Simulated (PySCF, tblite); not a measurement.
**C₇H₁₀O₄: geometry, infrared bands and NMR shifts**

Wanted: the infrared bands and NMR shifts of C₇H₁₀O₄ (`COC(=O)C(=O)OC1CCC1`), by calculation.

Programs: tblite 0.8.0 and PySCF 2.14.0, with density-fitted response routines of our own. Each step states its level of theory. These are calculated values for one molecule in the gas phase, unless marked as measured. Atoms are numbered from 0 throughout.

## Step 1: Starting geometry

21 atoms, charge 0, multiplicity 1; geometry from: force field or distance geometry start.

Bonds of the start (Å): C0–O1 1.41, O1–C2 1.40, C2–O3 1.26, C2–C4 1.48, C4–O5 1.29, C4–O6 1.40, O6–C7 1.39, C7–C8 1.54, C8–C9 1.54, C9–C10 1.53, C10–C7 1.51, C0–H11 1.10, C0–H12 1.12, C0–H13 1.11, C7–H14 1.11, C8–H15 1.08, C8–H16 1.11, C9–H17 1.13, C9–H18 1.10, C10–H19 1.11, C10–H20 1.11.

## Step 2: Optimising the geometry with GFN2-xTB

What the job is given:

```
{"job": {"kind": "relax", "xc": "GFN2-xTB", "basis": "xTB"}, "charge": 0, "multiplicity": 1}
C      4.696700    -0.062400    -0.275200
O      3.341800    -0.158300    -0.668800
C      2.290700     0.069700     0.229900
O      2.497200     0.404500     1.429700
C      0.912300    -0.067600    -0.285000
O      0.701800    -0.392100    -1.514000
O     -0.193100     0.160600     0.541900
C     -1.457000     0.012700    -0.007900
C     -2.391500    -0.938600     0.755900
C     -3.526400    -0.050300     0.213000
C     -2.488700     1.077100     0.270500
H      5.155600     0.845600    -0.682000
H      4.699600    -0.015500     0.839600
H      5.265300    -0.941200    -0.645600
H     -1.503700    -0.268900    -1.079600
H     -2.439400    -1.960800     0.397600
H     -2.305500    -0.782500     1.847000
H     -3.755600    -0.349200    -0.847100
H     -4.387300     0.066200     0.881300
H     -2.458600     1.536600     1.276700
H     -2.663200     1.831300    -0.523800
```

Run with:

```sh
> OMP_NUM_THREADS=1 python probes_run.py task.json out
```

This one command runs all jobs of the session in turn.

What it wrote:

```text
step      E/eV     max force
  0    -987.64368    5.924
  1    -988.16712    5.461
  2    -988.47689    1.530
  3    -988.55175    0.884
  4    -988.67662    0.742
  5    -988.70224    0.433
  6    -988.73341    0.578
  7    -988.74743    0.733
  8    -988.76143    0.443
  9    -988.77592    0.255
 10    -988.78265    0.222
 11    -988.79448    0.273
 12    -988.80722    0.325
 13    -988.82244    0.307
 14    -988.83164    0.181
 15    -988.83602    0.144
 16    -988.83893    0.139
 17    -988.84211    0.139
 18    -988.84615    0.153
 19    -988.85051    0.152
 20    -988.85456    0.145
 21    -988.85834    0.145
 22    -988.86241    0.161
 23    -988.86765    0.187
 24    -988.87395    0.179
 25    -988.88013    0.174
 26    -988.88604    0.219
 27    -988.89212    0.214
 28    -988.89780    0.169
 29    -988.90375    0.196
 30    -988.91036    0.187
 31    -988.91649    0.128
 32    -988.92081    0.131
 33    -988.92364    0.120
 34    -988.92531    0.192
 35    -988.92772    0.168
 36    -988.92996    0.091
 37    -988.93240    0.052
 38    -988.93322    0.053
 39    -988.93426    0.061
 40    -988.93508    0.074
 41    -988.93644    0.084
 42    -988.93795    0.083
 43    -988.93941    0.077
 44    -988.94088    0.103
 45    -988.94235    0.102
 46    -988.94396    0.094
 47    -988.94553    0.065
 48    -988.94655    0.061
 49    -988.94735    0.064
 50    -988.94812    0.063
 51    -988.94891    0.053
 52    -988.94967    0.065
 53    -988.95024    0.044
 54    -988.95059    0.035
 55    -988.95082    0.034
 56    -988.95105    0.034
 57    -988.95126    0.031
 58    -988.95144    0.033
 59    -988.95161    0.031
 60    -988.95184    0.036
 61    -988.95216    0.045
 62    -988.95248    0.043
 63    -988.95269    0.037
 64    -988.95282    0.027
 65    -988.95292    0.022
 66    -988.95303    0.021
 67    -988.95313    0.020
 68    -988.95321    0.023
 69    -988.95327    0.020
 70    -988.95333    0.016
 71    -988.95337    0.013
 72    -988.95340    0.011
 73    -988.95342    0.010
```

The steps of the relaxation: (not every step is listed)

| step | energy from step 0 (eV) | largest force (eV/Å) |
| --- | --- | --- |
| 0 | 0.0000 | 5.9245 |
| 1 | -0.5234 | 5.4606 |
| 2 | -0.8332 | 1.5300 |
| 3 | -0.9081 | 0.8836 |
| 4 | -1.0329 | 0.7417 |
| 5 | -1.0586 | 0.4333 |
| 6 | -1.0897 | 0.5782 |
| 7 | -1.1037 | 0.7332 |
| 8 | -1.1178 | 0.4433 |
| 14 | -1.1880 | 0.1813 |
| 20 | -1.2109 | 0.1451 |
| 26 | -1.2424 | 0.2185 |
| 32 | -1.2771 | 0.1314 |
| 38 | -1.2895 | 0.0533 |
| 44 | -1.2972 | 0.1033 |
| 50 | -1.3044 | 0.0631 |
| 56 | -1.3074 | 0.0337 |
| 62 | -1.3088 | 0.0433 |
| 68 | -1.3095 | 0.0226 |
| 69 | -1.3096 | 0.0197 |
| 70 | -1.3097 | 0.0159 |
| 71 | -1.3097 | 0.0129 |
| 72 | -1.3097 | 0.0111 |
| 73 | -1.3097 | 0.0099 |

Close pairs (by a distance rule), those that changed most:

| bond | before (Å) | after (Å) | change (Å) |
| --- | --- | --- | --- |
| C4–O5 | 1.288 | 1.202 | -0.086 |
| C4–O6 | 1.399 | 1.318 | -0.081 |
| O1–C2 | 1.402 | 1.322 | -0.080 |
| C2–C4 | 1.478 | 1.544 | +0.067 |
| C2–O3 | 1.263 | 1.202 | -0.061 |
| O6–C7 | 1.386 | 1.426 | +0.039 |
| C9–H17 | 1.125 | 1.087 | -0.038 |
| C7–C10 | 1.508 | 1.536 | +0.027 |

The final coordinates are the input of the step that follows.

## Step 3: Harmonic vibrations with GFN2-xTB

What the job is given:

```
{"job": {"kind": "ir", "xc": "GFN2-xTB", "basis": "xTB"}, "charge": 0, "multiplicity": 1}
C      4.538284     0.010327    -0.034343
O      3.230325    -0.152770    -0.572792
C      2.200104     0.082924     0.221081
O      2.254868     0.416492     1.374230
C      0.880675    -0.137506    -0.550609
O      0.831424    -0.437784    -1.713427
O     -0.144280     0.055923     0.255600
C     -1.464563    -0.096783    -0.259906
C     -2.357493    -1.031410     0.570106
C     -3.431534     0.067018     0.614008
C     -2.403605     1.072394     0.071339
H      4.967607     0.932471    -0.428636
H      4.492752     0.058284     1.055238
H      5.131900    -0.842387    -0.359793
H     -1.406130    -0.346954    -1.321924
H     -2.633588    -1.971470     0.099048
H     -1.914106    -1.228283     1.543038
H     -4.247691    -0.115590    -0.080616
H     -3.841381     0.290774     1.595007
H     -1.978816     1.704176     0.847411
H     -2.713672     1.687097    -0.769829
```

What it wrote:

```text
mode    cm-1     km/mol
  1     -22.3      6.03
  2       3.8      0.03
  3      15.7      0.63
  4      66.0      0.30
  5      67.3      0.69
  6     120.9      2.63
  7     163.6      0.81
  8     236.6      2.35
  9     271.5      9.40
 10     338.7     21.97
 11     374.1      1.05
 12     406.0      2.28
 13     501.7     61.58
 14     520.1      6.24
 15     668.9     11.80
 16     751.1     27.46
 17     755.0      0.37
 18     809.2      0.00
 19     813.8     11.44
 20     881.4      5.12
 21     914.5      9.20
 22     979.8      0.39
 23    1004.3     18.83
 24    1025.5      9.50
 25    1031.2      0.25
 26    1075.5      4.07
 27    1111.8     10.86
 28    1115.1      2.96
 29    1129.7    152.30
 30    1139.3     25.41
 31    1181.4      0.02
 32    1190.2    378.27
 33    1195.6     44.02
 34    1219.9      2.95
 35    1221.3      1.36
 36    1240.1      0.10
 37    1250.7      1.07
 38    1256.2      0.08
 39    1307.6     10.84
 40    1377.1     12.07
 41    1439.1     10.81
 42    1453.3      2.64
 43    1453.5     12.34
 44    1458.1      0.18
 45    1484.5      0.39
 46    1772.7     36.55
 47    1778.1    795.88
 48    2958.2     11.82
 49    2990.8      6.51
 50    2993.1     11.62
 51    3014.6      0.15
 52    3021.8      4.25
 53    3022.1     37.41
 54    3026.7     11.25
 55    3033.0     40.37
 56    3033.7     18.62
 57    3040.4     55.04
```

The strongest bands and the atoms that carry them (share of the mass-weighted mode):

| cm⁻¹ | km/mol | atoms |
| --- | --- | --- |
| 502 | 61.6 | C2 28 %, C4 24 %, O6 18 % |
| 1130 | 152.3 | H12 22 %, H13 21 %, C0 18 %, O1 14 % |
| 1190 | 378.3 | C4 26 %, O6 22 %, O1 15 % |
| 1196 | 44.0 | H19 17 %, H16 17 %, H15 11 %, H20 11 % |
| 1778 | 795.9 | C2 41 %, O3 24 %, C4 21 %, O5 13 % |
| 3022 | 37.4 | H15 47 %, H20 39 % |
| 3033 | 40.4 | H18 46 %, H17 43 % |
| 3040 | 55.0 | H19 33 %, H16 29 %, H18 16 %, H17 10 % |

## Step 4: NMR shieldings: PBE0/pcSseg-1

The job, as its differences from that of step 3:

```diff
@@ -1,2 +1,2 @@
-{"job": {"kind": "ir", "xc": "GFN2-xTB", "basis": "xTB"}, "charge": 0, "multiplicity": 1}
+{"job": {"kind": "nmr", "xc": "PBE0", "basis": "pcSseg-1"}, "charge": 0, "multiplicity": 1}
 C      4.538284     0.010327    -0.034343
```

Method: GIAO PBE0/pcSseg-1 NMR shielding, non-relativistic, gas phase.

What it wrote:

```text
coarse grid: 18152 points
cycle   1  E = -572.5454344331  dE =  2.070e+00  |g| = 1.243e+00  |ddm| = 4.187e+00
cycle   2  E = -571.7660012091  dE =  7.794e-01  |g| = 2.423e+00  |ddm| = 2.607e+00
cycle   3  E = -572.8124864296  dE = -1.046e+00  |g| = 3.443e-01  |ddm| = 1.939e+00
cycle   4  E = -572.8311746507  dE = -1.869e-02  |g| = 1.453e-01  |ddm| = 2.963e-01
cycle   5  E = -572.8346257003  dE = -3.451e-03  |g| = 2.815e-02  |ddm| = 8.864e-02
cycle   6  E = -572.8347865496  dE = -1.608e-04  |g| = 8.191e-03  |ddm| = 2.459e-02
cycle   7  E = -572.8347991273  dE = -1.258e-05  |g| = 2.998e-03  |ddm| = 6.709e-03
cycle   8  E = -572.8348004650  dE = -1.338e-06  |g| = 1.380e-03  |ddm| = 2.591e-03
final grid: 177008 points
cycle   9  E = -572.9435042871  dE = -2.636e-05  |g| = 1.741e-02  |ddm| = 3.326e-02
cycle  10  E = -572.9434249906  dE =  7.930e-05  |g| = 2.731e-02  |ddm| = 2.749e-02
cycle  11  E = -572.9435573150  dE = -1.323e-04  |g| = 3.583e-03  |ddm| = 1.786e-02
cycle  12  E = -572.9435596774  dE = -2.362e-06  |g| = 5.075e-04  |ddm| = 2.421e-03
cycle  13  E = -572.9435597160  dE = -3.865e-08  |g| = 2.147e-04  |ddm| = 4.421e-04
cycle  14  E = -572.9435597252  dE = -9.140e-09  |g| = 5.388e-05  |ddm| = 1.799e-04
cycle  15  E = -572.9435597255  dE = -3.604e-10  |g| = 3.328e-05  |ddm| = 5.659e-05
cycle  16  E = -572.9435597257  dE = -2.046e-10  |g| = 5.492e-06  |ddm| = 2.402e-05
converged SCF energy = -572.9435597257

GIAO shielding tensors (ppm)
atom      isotropic    diamagn.    paramagn.     s11        s22        s33       span
  0 C      134.395     239.527    -105.131     98.270    122.306    182.609     84.339
  1 O      147.077     398.857    -251.780    -43.566    221.324    263.474    307.040
  2 C       23.523     256.348    -232.825    -79.068     65.760     83.878    162.947
  3 O      -86.276     404.202    -490.478   -335.514   -259.954    336.639    672.153
  4 C       25.713     251.739    -226.027    -77.616     65.730     89.024    166.640
  5 O      -84.002     403.475    -487.477   -331.933   -247.713    327.641    659.574
  6 O       91.609     405.827    -314.217    -86.254    155.978    205.103    291.357
  7 C      118.859     240.019    -121.161     78.487    121.342    156.747     78.260
  8 C      155.698     250.373     -94.675    135.018    151.239    180.837     45.820
  9 C      174.171     256.314     -82.142    163.075    174.674    184.765     21.691
 10 C      155.852     250.282     -94.430    135.248    151.446    180.862     45.615
 11 H       28.085      25.440       2.645     23.745     25.989     34.520     10.775
 12 H       26.419      26.018       0.402     22.387     26.375     30.495      8.108
 13 H       27.972      25.272       2.700     23.705     26.251     33.959     10.254
 14 H       25.709      32.280      -6.571     21.206     26.866     29.056      7.850
 15 H       29.249      30.813      -1.564     25.612     27.035     35.099      9.487
 16 H       29.236      31.846      -2.610     26.219     28.317     33.172      6.954
 17 H       29.995      29.634       0.361     26.681     27.251     36.053      9.372
 18 H       29.794      28.957       0.837     25.801     26.986     36.596     10.796
 19 H       29.204      31.824      -2.620     26.169     28.266     33.178      7.008
 20 H       29.253      30.812      -1.559     25.632     26.998     35.130      9.497
```

It took 51 s on 1 thread of Intel Xeon Platinum 8488C, shared host; peak memory 1.1 GiB.

The references, computed at this level on geometries of the same kind, shield at (ppm): 1H TMS 31.72, 13C TMS 186.9, 17O H2O 336.1. Their shielding less the atom's gives the shift. The references are single molecules in the gas phase, so shifts against H2O, NH3 or PH3 are not on the usual liquid scales. Atoms listed in one row are averaged.

| atoms | environment | σ (ppm) | δ (ppm) | δ scaled to CDCl3 |
| --- | --- | --- | --- | --- |
| C2 | ester carbonyl carbon | 23.5 | 163.4 | 157.6 |
| C4 | ester carbonyl carbon | 25.7 | 161.2 | 155.4 |
| C7 | sp3 CH bonded to O | 118.9 | 68.1 | 64.5 |
| C0 | methyl carbon bonded to O | 134.4 | 52.5 | 49.4 |
| C8, C10 | sp3 CH2 in a ring | 155.8 | 31.2 | 28.5 |
| C9 | sp3 CH2 in a ring | 174.2 | 12.8 | 10.5 |
| H14 | hydrogen on an sp3 CH bonded to O | 25.71 | 6.01 | 5.77 |
| H11, H12, H13 | hydrogen on a methyl carbon bonded to O | 27.49 | 4.23 | 4.09 |
| H16, H19 | hydrogen on an sp3 CH2 in a ring | 29.22 | 2.50 | 2.46 |
| H15, H20 | hydrogen on an sp3 CH2 in a ring | 29.25 | 2.47 | 2.43 |
| H18 | hydrogen on an sp3 CH2 in a ring | 29.79 | 1.92 | 1.92 |
| H17 | hydrogen on an sp3 CH2 in a ring | 30.00 | 1.72 | 1.73 |
| O3 | ester carbonyl oxygen | -86.3 | 422.4 | – |
| O5 | ester carbonyl oxygen | -84.0 | 420.1 | – |
| O6 | ester alkoxy oxygen | 91.6 | 244.5 | – |
| O1 | ester alkoxy oxygen | 147.1 | 189.0 | – |

The scaled column applies a straight-line fit of computed shieldings to shifts measured in CDCl3 (root-mean-square error 0.16 ppm for H, 1.9 ppm for C).

The run also stored atomic charges by several schemes (e):

| atoms | Mulliken | IAO | Hirshfeld | ESP fit |
| --- | --- | --- | --- | --- |
| C0 | -0.04 | -0.22 | -0.03 | -0.15 |
| O1 | -0.44 | -0.31 | -0.09 | -0.38 |
| C2 | 0.45 | 0.47 | 0.20 | 0.78 |
| O3 | -0.38 | -0.43 | -0.25 | -0.52 |
| C4 | 0.49 | 0.47 | 0.20 | 0.45 |
| O5 | -0.38 | -0.43 | -0.25 | -0.48 |
| O6 | -0.43 | -0.31 | -0.08 | -0.59 |
| C7 | -0.03 | 0.07 | 0.05 | 0.79 |
| C8, C10 | -0.15 | -0.28 | -0.07 | -0.34 |
| C9 | -0.25 | -0.27 | -0.07 | 0.02 |

Mayer bond orders: C0–O1 0.86, O1–C2 1.15, C2–O3 1.97, C2–C4 0.83, C4–O5 1.97, C4–O6 1.14, O6–C7 0.79, C7–C8 1.02, C8–C9 1.05, C9–C10 1.05, C10–C7 1.02.

Ring of atoms C7, C8, C9, C10: NICS(0) -0.4, NICS(1) -0.6, NICS(1)zz 3.0 ppm.

## Step 5: Outcome

| quantity | value |
| --- | --- |
| strongest single infrared mode (GFN2-xTB) | 1778 cm⁻¹, 796 km/mol |
| zero-point energy (GFN2-xTB) | 102.5 kcal/mol |
| 13C shifts against TMS (PBE0/pcSseg-1) | 163.4, 161.2, 68.1, 52.5, 31.2, 12.8 ppm |
| 1H shifts against TMS (PBE0/pcSseg-1) | 6.01, 4.23, 2.50, 2.47, 1.92, 1.72 ppm |
| 17O shifts against H2O (PBE0/pcSseg-1) | 422.4, 420.1, 244.5, 189.0 ppm |

In words: Over 73 steps the energy fell by 1.310 eV; of the bonded pairs, C4–O5 changed most, 1.288 to 1.202 Å. The lowest mode is imaginary (22i cm⁻¹), so the xTB geometry is not a minimum. The strongest single mode, at 1778 cm⁻¹, moves mainly C2, O3 and C4. Unscaled tight-binding wavenumbers are off by several per cent, some by more. Its intensities can rank the bands wrongly. H14 (hydrogen on an sp3 CH bonded to O) lies farthest downfield among hydrogen, at 6.01 ppm; its carbon carries O, an electronegative neighbour.
